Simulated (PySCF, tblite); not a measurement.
# C6H5Si+: diradical character, part 4 of 4

tblite 0.8.0 and PySCF 2.14.0. Atoms count from 0. The steps go on from the part before.

## (18) Diradical character (C₆H₅Si+ (triplet)): M06-2X/def2-SVP, geometry of multiplicity 3

What the job is given:

```
{"job": {"kind": "bs", "xc": "M06-2X", "basis": "def2-SVP", "rks": true, "grid": 2}, "charge": 1, "high_spin_multiplicity": 3}
Si    -2.047583     0.741076    -0.238379
C     -1.698030    -0.976091     0.168810
C     -0.303391    -1.118952     0.245591
C      0.479868     0.045693     0.000961
C      1.872700     0.061309     0.038647
C      3.095405     0.083168     0.069289
C     -0.294102     1.239004    -0.297298
H     -3.278508     1.518886    -0.456941
H     -2.370621    -1.818766     0.342518
H      0.177051    -2.072744     0.480903
H      4.174481     0.102182     0.096085
H      0.195226     2.194065    -0.502440
```

Level: M06-2X/def2-SVP high-spin, broken-symmetry and restricted single points, gas phase.

Standard output:

```text
high-spin state, multiplicity 3
final grid: 106040 points
cycle   1  E = -520.3026184430  dE = -2.909e-02  |g| = 5.519e-02  |ddm| = 7.138e-01
cycle   2  E = -520.3068691898  dE = -4.251e-03  |g| = 4.176e-02  |ddm| = 1.425e-01
cycle   3  E = -520.3084400323  dE = -1.571e-03  |g| = 2.491e-02  |ddm| = 6.329e-02
cycle   4  E = -520.3096155297  dE = -1.175e-03  |g| = 1.620e-02  |ddm| = 6.109e-02
cycle   5  E = -520.3101491626  dE = -5.336e-04  |g| = 7.465e-03  |ddm| = 4.756e-02
cycle   6  E = -520.3102667033  dE = -1.175e-04  |g| = 3.654e-03  |ddm| = 2.228e-02
cycle   7  E = -520.3103086465  dE = -4.194e-05  |g| = 2.210e-03  |ddm| = 1.415e-02
cycle   8  E = -520.3103185694  dE = -9.923e-06  |g| = 1.223e-03  |ddm| = 5.661e-03
cycle   9  E = -520.3103246583  dE = -6.089e-06  |g| = 6.896e-04  |ddm| = 5.208e-03
cycle  10  E = -520.3103271055  dE = -2.447e-06  |g| = 3.672e-04  |ddm| = 3.892e-03
cycle  11  E = -520.3103276995  dE = -5.940e-07  |g| = 1.674e-04  |ddm| = 2.262e-03
cycle  12  E = -520.3103277726  dE = -7.317e-08  |g| = 9.242e-05  |ddm| = 5.575e-04
cycle  13  E = -520.3103277982  dE = -2.558e-08  |g| = 6.260e-05  |ddm| = 4.605e-04
cycle  14  E = -520.3103278026  dE = -4.384e-09  |g| = 3.194e-05  |ddm| = 1.340e-04
converged SCF energy = -520.3103278026

broken-symmetry state, M_S = 0, start: spins of the second site flipped
final grid: 106040 points
cycle   1  E = -520.3136666760  dE = -2.079e-02  |g| = 6.175e-02  |ddm| = 2.647e-01
cycle   2  E = -520.3196842054  dE = -6.018e-03  |g| = 5.308e-02  |ddm| = 1.826e-01
cycle   3  E = -520.3226994952  dE = -3.015e-03  |g| = 2.596e-02  |ddm| = 8.662e-02
cycle   4  E = -520.3248535614  dE = -2.154e-03  |g| = 1.511e-02  |ddm| = 1.005e-01
cycle   5  E = -520.3253943737  dE = -5.408e-04  |g| = 7.388e-03  |ddm| = 4.077e-02
cycle   6  E = -520.3257080523  dE = -3.137e-04  |g| = 6.379e-03  |ddm| = 3.233e-02
cycle   7  E = -520.3260106799  dE = -3.026e-04  |g| = 4.429e-03  |ddm| = 4.149e-02
cycle   8  E = -520.3261894399  dE = -1.788e-04  |g| = 2.597e-03  |ddm| = 3.777e-02
cycle   9  E = -520.3262695362  dE = -8.010e-05  |g| = 1.954e-03  |ddm| = 2.707e-02
cycle  10  E = -520.3263063569  dE = -3.682e-05  |g| = 1.237e-03  |ddm| = 1.686e-02
cycle  11  E = -520.3263347604  dE = -2.840e-05  |g| = 9.180e-04  |ddm| = 2.034e-02
cycle  12  E = -520.3263430176  dE = -8.257e-06  |g| = 6.081e-04  |ddm| = 9.659e-03
cycle  13  E = -520.3263492041  dE = -6.186e-06  |g| = 4.347e-04  |ddm| = 1.099e-02
cycle  14  E = -520.3263505433  dE = -1.339e-06  |g| = 2.679e-04  |ddm| = 4.423e-03
cycle  15  E = -520.3263509248  dE = -3.815e-07  |g| = 1.560e-04  |ddm| = 2.331e-03
cycle  16  E = -520.3263509701  dE = -4.531e-08  |g| = 1.002e-04  |ddm| = 4.899e-04
cycle  17  E = -520.3263510266  dE = -5.651e-08  |g| = 7.049e-05  |ddm| = 6.060e-04
cycle  18  E = -520.3263510765  dE = -4.990e-08  |g| = 4.037e-05  |ddm| = 9.348e-04
cycle  19  E = -520.3263510838  dE = -7.262e-09  |g| = 2.511e-05  |ddm| = 1.640e-04
converged SCF energy = -520.3263510838

<S^2> high spin = 2.0176, broken symmetry = 0.2534
E(HS) - E(BS) = 3516.70 cm-1
J_noodleman = -3516.70 cm-1
J_unprojected = -1758.35 cm-1
J_yamaguchi = -1993.30 cm-1

restricted closed-shell singlet
final grid: 106040 points
cycle   1  E = -520.2576832497  dE =  3.208e-02  |g| = 4.793e-01  |ddm| = 8.795e-01
cycle   2  E = -520.1646251800  dE =  9.306e-02  |g| = 7.585e-01  |ddm| = 1.221e+00
cycle   3  E = -520.3250172815  dE = -1.604e-01  |g| = 5.368e-02  |ddm| = 7.283e-01
cycle   4  E = -520.3254385237  dE = -4.212e-04  |g| = 3.807e-02  |ddm| = 7.707e-02
cycle   5  E = -520.3258391287  dE = -4.006e-04  |g| = 8.005e-03  |ddm| = 3.685e-02
cycle   6  E = -520.3258667610  dE = -2.763e-05  |g| = 4.067e-03  |ddm| = 1.480e-02
cycle   7  E = -520.3258784232  dE = -1.166e-05  |g| = 2.354e-03  |ddm| = 8.816e-03
cycle   8  E = -520.3258834065  dE = -4.983e-06  |g| = 8.709e-04  |ddm| = 6.355e-03
cycle   9  E = -520.3258856255  dE = -2.219e-06  |g| = 4.162e-04  |ddm| = 5.726e-03
cycle  10  E = -520.3258860050  dE = -3.794e-07  |g| = 1.820e-04  |ddm| = 2.617e-03
cycle  11  E = -520.3258860389  dE = -3.392e-08  |g| = 6.397e-05  |ddm| = 6.934e-04
cycle  12  E = -520.3258860427  dE = -3.841e-09  |g| = 3.319e-05  |ddm| = 4.008e-04
converged SCF energy = -520.3258860427
```

Run time: 2.5 min. Hardware: 1 thread of Intel Xeon at 2.50GHz, shared host; peak memory 0.59 GiB.

J and the spin gap of this run are not to be taken as properties: the broken-symmetry state has ⟨S²⟩ 0.25 where antiparallel sites give about 1.0, so the electrons meant to stay apart are largely paired.

From this job:

| quantity | value |
| --- | --- |
| closed shell less high spin | -9.8 kcal/mol |

## (19) Diradical character (C₆H₅Si+ (triplet)): r2SCAN/def2-SVP, geometry of multiplicity 3

The job, as its differences from that of step 18:

```diff
@@ -1,2 +1,2 @@
-{"job": {"kind": "bs", "xc": "M06-2X", "basis": "def2-SVP", "rks": true, "grid": 2}, "charge": 1, "high_spin_multiplicity": 3}
+{"job": {"kind": "bs", "xc": "r2SCAN", "basis": "def2-SVP", "rks": true, "grid": 2}, "charge": 1, "high_spin_multiplicity": 3}
 Si    -2.047583     0.741076    -0.238379
```

With the program's defaults for keys left out, this is: r2SCAN/def2-SVP high-spin, broken-symmetry and restricted single points, gas phase.

Standard output:

```text
high-spin state, multiplicity 3
coarse grid: 49856 points
cycle   1  E = -520.2307484677  dE =  1.021e+00  |g| = 2.558e-01  |ddm| = 2.969e+00
cycle   2  E = -519.6637720298  dE =  5.670e-01  |g| = 7.617e-01  |ddm| = 1.267e+00
cycle   3  E = -520.2129186688  dE = -5.491e-01  |g| = 2.895e-01  |ddm| = 1.140e+00
cycle   4  E = -520.2700652908  dE = -5.715e-02  |g| = 9.040e-02  |ddm| = 3.332e-01
cycle   5  E = -520.2705964650  dE = -5.312e-04  |g| = 8.461e-02  |ddm| = 1.656e-01
cycle   6  E = -520.2759857726  dE = -5.389e-03  |g| = 1.557e-02  |ddm| = 1.079e-01
cycle   7  E = -520.2761508322  dE = -1.651e-04  |g| = 7.927e-03  |ddm| = 2.453e-02
cycle   8  E = -520.2761835684  dE = -3.274e-05  |g| = 5.976e-03  |ddm| = 1.504e-02
cycle   9  E = -520.2762102637  dE = -2.670e-05  |g| = 3.844e-03  |ddm| = 1.145e-02
cycle  10  E = -520.2762180499  dE = -7.786e-06  |g| = 2.282e-03  |ddm| = 5.090e-03
final grid: 106040 points
cycle  11  E = -520.2774559434  dE =  1.701e-05  |g| = 5.721e-03  |ddm| = 1.005e-02
cycle  12  E = -520.2772682715  dE =  1.877e-04  |g| = 1.742e-02  |ddm| = 2.474e-02
cycle  13  E = -520.2774780140  dE = -2.097e-04  |g| = 1.796e-03  |ddm| = 1.854e-02
cycle  14  E = -520.2774802171  dE = -2.203e-06  |g| = 3.391e-04  |ddm| = 2.314e-03
cycle  15  E = -520.2774803500  dE = -1.329e-07  |g| = 3.503e-04  |ddm| = 1.064e-03
cycle  16  E = -520.2774804729  dE = -1.228e-07  |g| = 1.937e-04  |ddm| = 7.371e-04
cycle  17  E = -520.2774805128  dE = -3.996e-08  |g| = 8.634e-05  |ddm| = 4.745e-04
cycle  18  E = -520.2774805208  dE = -7.987e-09  |g| = 3.246e-05  |ddm| = 1.944e-04
converged SCF energy = -520.2774805208

broken-symmetry state, M_S = 0, start: spins of the second site flipped
final grid: 106040 points
cycle   1  E = -520.2760904779  dE = -1.562e-02  |g| = 1.275e-01  |ddm| = 6.200e-01
cycle   2  E = -520.2162442857  dE =  5.985e-02  |g| = 3.197e-01  |ddm| = 5.972e-01
cycle   3  E = -520.2859523380  dE = -6.971e-02  |g| = 4.065e-02  |ddm| = 4.549e-01
cycle   4  E = -520.2866575525  dE = -7.052e-04  |g| = 2.610e-02  |ddm| = 6.547e-02
cycle   5  E = -520.2871299733  dE = -4.724e-04  |g| = 9.946e-03  |ddm| = 3.582e-02
cycle   6  E = -520.2872183527  dE = -8.838e-05  |g| = 5.230e-03  |ddm| = 1.784e-02
cycle   7  E = -520.2872595498  dE = -4.120e-05  |g| = 5.176e-03  |ddm| = 1.879e-02
cycle   8  E = -520.2872898221  dE = -3.027e-05  |g| = 2.516e-03  |ddm| = 1.611e-02
cycle   9  E = -520.2872951596  dE = -5.338e-06  |g| = 1.170e-03  |ddm| = 6.898e-03
cycle  10  E = -520.2872961248  dE = -9.652e-07  |g| = 6.138e-04  |ddm| = 2.047e-03
cycle  11  E = -520.2872963844  dE = -2.596e-07  |g| = 1.555e-04  |ddm| = 8.102e-04
cycle  12  E = -520.2872964379  dE = -5.345e-08  |g| = 1.701e-04  |ddm| = 6.023e-04
cycle  13  E = -520.2872964729  dE = -3.507e-08  |g| = 1.286e-04  |ddm| = 3.904e-04
cycle  14  E = -520.2872964917  dE = -1.878e-08  |g| = 1.125e-04  |ddm| = 4.695e-04
cycle  15  E = -520.2872965028  dE = -1.109e-08  |g| = 2.459e-05  |ddm| = 2.466e-04
cycle  16  E = -520.2872965035  dE = -7.183e-10  |g| = 1.661e-05  |ddm| = 8.860e-05
converged SCF energy = -520.2872965035

<S^2> high spin = 2.0176, broken symmetry = 0.6228
E(HS) - E(BS) = 2154.36 cm-1
J_noodleman = -2154.36 cm-1
J_unprojected = -1077.18 cm-1
J_yamaguchi = -1544.57 cm-1

restricted closed-shell singlet
final grid: 106040 points
cycle   1  E = -519.8957189739  dE =  3.525e-01  |g| = 9.572e-01  |ddm| = 1.731e+00
cycle   2  E = -516.9273452017  dE =  2.968e+00  |g| = 2.852e+00  |ddm| = 3.668e+00
cycle   3  E = -519.9690685678  dE = -3.042e+00  |g| = 9.921e-01  |ddm| = 2.914e+00
cycle   4  E = -520.1465782404  dE = -1.775e-01  |g| = 5.785e-01  |ddm| = 1.333e+00
cycle   5  E = -520.2725691893  dE = -1.260e-01  |g| = 1.773e-01  |ddm| = 7.200e-01
cycle   6  E = -520.2725463323  dE =  2.286e-05  |g| = 1.848e-01  |ddm| = 3.278e-01
cycle   7  E = -520.2825592844  dE = -1.001e-02  |g| = 3.857e-02  |ddm| = 1.720e-01
cycle   8  E = -520.2828845446  dE = -3.253e-04  |g| = 1.927e-02  |ddm| = 5.167e-02
cycle   9  E = -520.2829786109  dE = -9.407e-05  |g| = 8.247e-03  |ddm| = 2.431e-02
cycle  10  E = -520.2829937479  dE = -1.514e-05  |g| = 3.418e-03  |ddm| = 1.287e-02
cycle  11  E = -520.2829964517  dE = -2.704e-06  |g| = 2.097e-03  |ddm| = 8.504e-03
cycle  12  E = -520.2829983438  dE = -1.892e-06  |g| = 1.264e-04  |ddm| = 3.273e-03
cycle  13  E = -520.2829983496  dE = -5.865e-09  |g| = 1.932e-05  |ddm| = 1.970e-04
converged SCF energy = -520.2829983496
```

Wall time 3.3 min (1 thread of Intel Xeon at 2.50GHz, shared host); peak memory 0.59 GiB.

In short:

| quantity | value |
| --- | --- |
| J (Yamaguchi) | -1545 cm⁻¹ |
| low less high spin, projected | -8.9 kcal/mol |
| closed shell less high spin | -3.5 kcal/mol |

## (20) Diradical character (C6H5Si+ (triplet)): CASSCF and SC-NEVPT2/STO-3G (4,4), geometry of multiplicity 3

The job, as its differences from that of step 19:

```diff
@@ -1,2 +1,2 @@
-{"job": {"kind": "bs", "xc": "r2SCAN", "basis": "def2-SVP", "rks": true, "grid": 2}, "charge": 1, "high_spin_multiplicity": 3}
+{"job": {"kind": "cas", "basis": "STO-3G", "active": "natural", "max": 4, "thr": 0.006, "orbitals": "average", "x2c": false, "conv": 0.001}, "charge": 1, "high_spin_multiplicity": 3}
 Si    -2.047583     0.741076    -0.238379
```

Method: CASSCF and SC-NEVPT2/STO-3G spin states, gas phase.

Standard output:

```text
start orbitals: natural orbitals of the high-spin HF determinant (converged)
active space: 4 electrons in 4 orbitals, 25 closed; orbitals optimised for multiplicities 3 1
macro   0  E = -512.5891535415  dE =  0.000e+00  |g| = 1.344e-01
macro   1  E = -512.5967728004  dE = -7.619e-03  |g| = 5.319e-02
macro   2  E = -512.5991214319  dE = -2.349e-03  |g| = 2.435e-02
macro   3  E = -512.6003729806  dE = -1.252e-03  |g| = 2.570e-02
macro   4  E = -512.6005647053  dE = -1.917e-04  |g| = 9.501e-02
macro   5  E = -512.6024474503  dE = -1.883e-03  |g| = 5.201e-02
macro   6  E = -512.6032802984  dE = -8.328e-04  |g| = 5.663e-02
macro   7  E = -512.6034987994  dE = -2.185e-04  |g| = 9.108e-02
macro   8  E = -512.6094989717  dE = -6.000e-03  |g| = 4.543e-02
macro   9  E = -512.6115880442  dE = -2.089e-03  |g| = 2.249e-02
macro  10  E = -512.6120744194  dE = -4.864e-04  |g| = 1.604e-02
macro  11  E = -512.6126035311  dE = -5.291e-04  |g| = 1.175e-02
macro  12  E = -512.6126988413  dE = -9.531e-05  |g| = 9.351e-03
macro  13  E = -512.6127453321  dE = -4.649e-05  |g| = 2.542e-03
macro  14  E = -512.6127472263  dE = -1.894e-06  |g| = 1.166e-03
macro  15  E = -512.6127476703  dE = -4.441e-07  |g| = 3.223e-04
CASSCF converged, mean energy = -512.6127476703
2S+1 = 3  root 0  E(CAS) = -512.59278729  E(NEVPT2) = -512.95209387  occupations 1.923 1.005 0.994 0.079
2S+1 = 3  root 1  E(CAS) = -512.44203641  E(NEVPT2) = -512.79767828  occupations 1.642 1.139 0.951 0.268
2S+1 = 1  root 0  E(CAS) = -512.63270805  E(NEVPT2) = -513.00373073  occupations 1.931 1.702 0.297 0.070
2S+1 = 1  root 1  E(CAS) = -512.43885664  E(NEVPT2) = -512.79990493  occupations 1.736 1.267 0.770 0.228
2S+1 = 1  root 2  E(CAS) = -512.38541032  E(NEVPT2) = -512.91371779  occupations 1.913 1.750 0.292 0.045
D(spin-spin) = -0.2220 cm-1, E/D = 0.027
D(spin-orbit) = 0.0000 cm-1, D(total) = -0.2220 cm-1, E/D = 0.027
```

Wall time 4.7 s (1 thread of Intel Xeon at 2.50GHz, shared host); peak memory 0.59 GiB.

J and the spin gap of this run are not to be taken as properties: the basis is very small.

## (21) Spin gaps side by side

J for H = −2J S1·S2; the gap is low spin less high spin (projected; unprojected where the broken-symmetry state collapsed; or NEVPT2):

| step | level | geometry | J (cm⁻¹) | gap (kcal/mol) | time |
| --- | --- | --- | --- | --- | --- |
| 5 | CASSCF and SC-NEVPT2/def2-SVP (2,2) | geometry of multiplicity 1 | – | -46.5 | 20 s |
| 6 | CASSCF and SC-NEVPT2/def2-SVP (6,6) | geometry of multiplicity 1 | – | -47.7 | 16 s |
| 8 | HF/def2-SVP | geometry of multiplicity 1 | -7320 | -45.8 | 13 s |
| 9 | TPSS/def2-SVP | geometry of multiplicity 1 | – | -25.7 | 3.5 min |
| 10 | M06-2X/def2-SVP | geometry of multiplicity 1 | – | -32.6 | 2.6 min |
| 11 | r2SCAN/def2-SVP | geometry of multiplicity 1 | – | -23.3 | 3.7 min |
| 13 | CASSCF and SC-NEVPT2/def2-SVP (2,2) | geometry of multiplicity 3 | -4246 | -24.3 | 22 s |
| 14 | CASSCF and SC-NEVPT2/def2-SVP (6,6) | geometry of multiplicity 3 | -4413 | -25.2 | 14 s |
| 16 | HF/def2-SVP | geometry of multiplicity 3 | -5295 | -33.7 | 11 s |
| 19 | r2SCAN/def2-SVP | geometry of multiplicity 3 | -1545 | -8.9 | 3.3 min |

CASSCF times leave out a start SCF that an earlier step had already made.

## (22) Outcome

What follows sums up all 4 parts.

```
                                                                                             quantity                                                value
low less high spin (NEVPT2) (step 5, CASSCF and SC-NEVPT2/def2-SVP (2,2), geometry of multiplicity 1)                                       -46.5 kcal/mol
         diradical index y0 (step 5, CASSCF and SC-NEVPT2/def2-SVP (2,2), geometry of multiplicity 1)                                                 0.09
               zero-field D (step 5, CASSCF and SC-NEVPT2/def2-SVP (2,2), geometry of multiplicity 1)                                          -0.155 cm⁻¹
                                                                       J (geometry of multiplicity 3)  -5295 (HF/def2-SVP) to -1545 cm⁻¹ (r2SCAN/def2-SVP)
                relaxed multiplicity 1 less 3 (PBE0-D3(BJ)/def2-SVP, unprojected, ⟨S²⟩ 0.00 and 2.02)                                       -16.8 kcal/mol
```

**Reading.** Step 7 is set aside for J and the spin gap: the orbitals were optimised for multiplicity 3 alone, so the other state lies too high. In steps 8, 16 the high-spin state is spin-contaminated, so J is rough. Step 12 is set aside for J and the spin gap: the basis is very small. Step 17 is set aside for J and the spin gap: the broken-symmetry state has ⟨S²⟩ 0.36 where antiparallel sites give about 1.0, so the electrons meant to stay apart are largely paired. Step 18 is set aside for J and the spin gap: the broken-symmetry state has ⟨S²⟩ 0.25 where antiparallel sites give about 1.0, so the electrons meant to stay apart are largely paired. At the multireference level the electrons (geometry of multiplicity 1) pair up, so the J of the broken-symmetry determinants there is a formal number. The spin gap (geometry of multiplicity 3) runs from -33.7 to -8.9 kcal/mol over the levels; with a spread this wide they need not describe the same pair of states. The levels (geometry of multiplicity 3) with a meaningful J put the low-spin state lower (antiferromagnetic coupling), from -5295 to -1545 cm⁻¹. In steps 5, 6 y0 is under 0.15: in the low-spin state the magnetic electrons pair up in one orbital, so J is a formal number and only the gap is given.
